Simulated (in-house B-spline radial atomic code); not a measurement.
**Es⁵²⁺: symmetry-violating constants of one valence electron**

Aim: for Es⁵²⁺, one electron outside the core [Kr] 4d10, the dipole amplitudes that the weak charge of the nucleus induces, the enhancement of an electron EDM and the field-shift constants, at three levels.

The numbers are computed with an in-house B-spline radial atomic code, version 1 (Dirac-Hartree-Fock, RPA and Brueckner orbitals, sums over states, B-spline basis), except any that are marked as measured or tabulated.

### 1 The system

| Property | Result |
| --- | --- |
| element | einsteinium (Z = 99) |
| charge | +52 |
| closed core | [Kr] 4d10 |
| nucleus | mass number 252, rms radius 5.850 fm |

### 2 The run

Settings of the run, as the program recorded them:

```ini
basis_form = 2
Z = 99
core_configuration = [Kr] 4d10
rms_radius = 5.850476623640732
mass_number = 252
speed_of_light = 137.035999084
box_radius = 1.321
lmax = 6
intervals = 53
virtual_cutoff = 19602.0
```

Command:

```console
> python run_mb.py task.json out
```

Results of the run (chosen fields of its result record, rounded):

```text
{
  "status": "converged",
  "levels_used [hartree]": {
    "5s1/2": [-84.87737, -84.97957],
    "6s1/2": [-54.1628, -54.20041],
    "7s1/2": [-32.71574, -32.74706],
    "5p1/2": [-81.64155, -81.74203],
    "6p1/2": [-52.39512, -52.43364],
    "7p1/2": [-31.36545, -31.39868],
    "5p3/2": [-75.42602, -75.50035],
    "6p3/2": [-48.90309, -48.93649],
    "7p3/2": [-27.51112, -27.54358],
    "5d3/2": [-70.51616, -70.59595],
    "6d3/2": [-46.14185, -46.17888],
    "7d3/2": [-25.48597, -25.52287],
    "5d5/2": [-69.29497, -69.36935],
    "6d5/2": [-45.39395, -45.42922],
    "7d5/2": [-24.58617, -24.62172]
  },
  "lowest_core_excitation [hartree]": 11.7278
}
```

It took 30 s on 1 thread of Arm Neoverse V1, shared host; peak memory 0.24 GiB.

States that the finite box pushes up (7d3/2, 7d5/2, 7p1/2, 7p3/2, 7s1/2) are left out of the tables; the next lower states can be squeezed a little too.

Valence levels (eV):

| state | DHF | Brueckner | shift |
| --- | --- | --- | --- |
| 5s1/2 | -2309.63 | -2312.41 | -2.78 |
| 6s1/2 | -1473.84 | -1474.87 | -1.02 |
| 5p1/2 | -2221.58 | -2224.31 | -2.73 |
| 6p1/2 | -1425.74 | -1426.79 | -1.05 |
| 5p3/2 | -2052.45 | -2054.47 | -2.02 |
| 6p3/2 | -1330.72 | -1331.63 | -0.909 |
| 5d3/2 | -1918.84 | -1921.01 | -2.17 |
| 6d3/2 | -1255.58 | -1256.59 | -1.01 |
| 5d5/2 | -1885.61 | -1887.64 | -2.02 |

### 3 Parity-violating amplitudes

In the record:

```text
{
  "pnc": [
    ["6s1/2", "5s1/2", 0.049521, 0.044833, 0.044785],
    ["5d3/2", "5s1/2", 0.44656, 0.40664, 0.40765],
    ["6p1/2", "5p1/2", 0.052225, 0.049014, 0.049209],
    ["5p3/2", "5p1/2", 0.48623, 0.44559, 0.44653],
    ["7s1/2", "5s1/2", 0.039837, 0.036254, 0.036257]
  ]
}
```

Size of E1 per unit weak charge (10⁻¹¹ e bohr):

| pair of states | DHF | RPA | Brueckner + RPA |
| --- | --- | --- | --- |
| 6s1/2 – 5s1/2 | 0.04952 | 0.04483 | 0.04478 |
| 5d3/2 – 5s1/2 | 0.4466 | 0.4066 | 0.4077 |
| 6p1/2 – 5p1/2 | 0.05223 | 0.04901 | 0.04921 |
| 5p3/2 – 5p1/2 | 0.4862 | 0.4456 | 0.4465 |

### 4 Electron EDM and scalar-pseudoscalar coupling

From the result record:

```text
{
  "edm": [
    ["5s1/2", 803.05, 728.38, 730.14, -5.8994, -5.3528, -5.3657],
    ["6s1/2", 1218.7, 1197.2, 1199.4, -8.959, -8.8028, -8.8186],
    ["5p1/2", -837.15, -765.38, -767.04, 6.1503, 5.6252, 5.6374],
    ["6p1/2", -1249.0, -1229.9, -1232.1, 9.1824, 9.0436, 9.0598]
  ]
}
```

Enhancement factor of the electron EDM:

| state | DHF | RPA | Brueckner + RPA |
| --- | --- | --- | --- |
| 5s1/2 | 803.0 | 728.4 | 730.1 |
| 6s1/2 | 1219 | 1197 | 1199 |
| 5p1/2 | -837.1 | -765.4 | -767.0 |
| 6p1/2 | -1249 | -1230 | -1232 |

### 5 Field shifts

In the record:

```text
{
  "field_shift [state, GHz/fm^2 (three levels)]": [
    ["5s1/2", 10663.0, 10514.0, 10552.0],
    ["6s1/2", 5691.8, 5592.3, 5601.1],
    ["5p1/2", 1690.0, 1197.6, 1203.0],
    ["6p1/2", 923.94, 655.27, 656.63],
    ["5p3/2", 0.028248, -351.54, -353.39],
    ["6p3/2", 0.016781, -204.89, -205.37],
    ["5d3/2", 0.0004128, -331.75, -333.02],
    ["6d3/2", 0.00026486, -199.73, -199.98],
    ["5d5/2", 8.5757e-09, -304.15, -305.12],
    ["6d5/2", 2.1235e-08, -185.89, -186.03]
  ]
}
```

Field-shift constants (GHz/fm²):

| state | DHF | RPA | Brueckner + RPA |
| --- | --- | --- | --- |
| 5s1/2 | 10663 | 10514 | 10552 |
| 6s1/2 | 5692 | 5592 | 5601 |
| 5p1/2 | 1690 | 1198 | 1203 |
| 6p1/2 | 923.9 | 655.3 | 656.6 |
| 5p3/2 | 0.02825 | -351.5 | -353.4 |
| 6p3/2 | 0.01678 | -204.9 | -205.4 |
| 5d3/2 | 0.0004128 | -331.8 | -333.0 |
| 6d3/2 | 0.0002649 | -199.7 | -200.0 |

### 6 What came out

| quantity | value |
| --- | --- |
| E1 (6s1/2 – 5s1/2) per unit weak charge | 0.04478 × 10⁻¹¹ e bohr |
| EDM enhancement, 5s1/2 | 730.1 |
| atomic EDM per C_SP and nucleon, 5s1/2 | -5.366 × 10⁻²⁰ e cm |
| field shift, 5s1/2 | 10552 GHz/fm² |

In words: The 6s1/2 – 5s1/2 amplitude changes by -9.5 % from DHF to RPA and by -0.11 % more on Brueckner orbitals. The EDM enhancement of 5s1/2 is 730, so in that state the EDM exceeds the electron's own. These effects come from s and p1/2 electrons at the nucleus and grow steeply with Z. 5p3/2 has no density at the nucleus, so its DHF field shift is near zero; the RPA value, -352 GHz/fm², comes from the core's response and has the opposite sign to that of the s states. Breit, QED, the neutron skin and higher orders are left out.
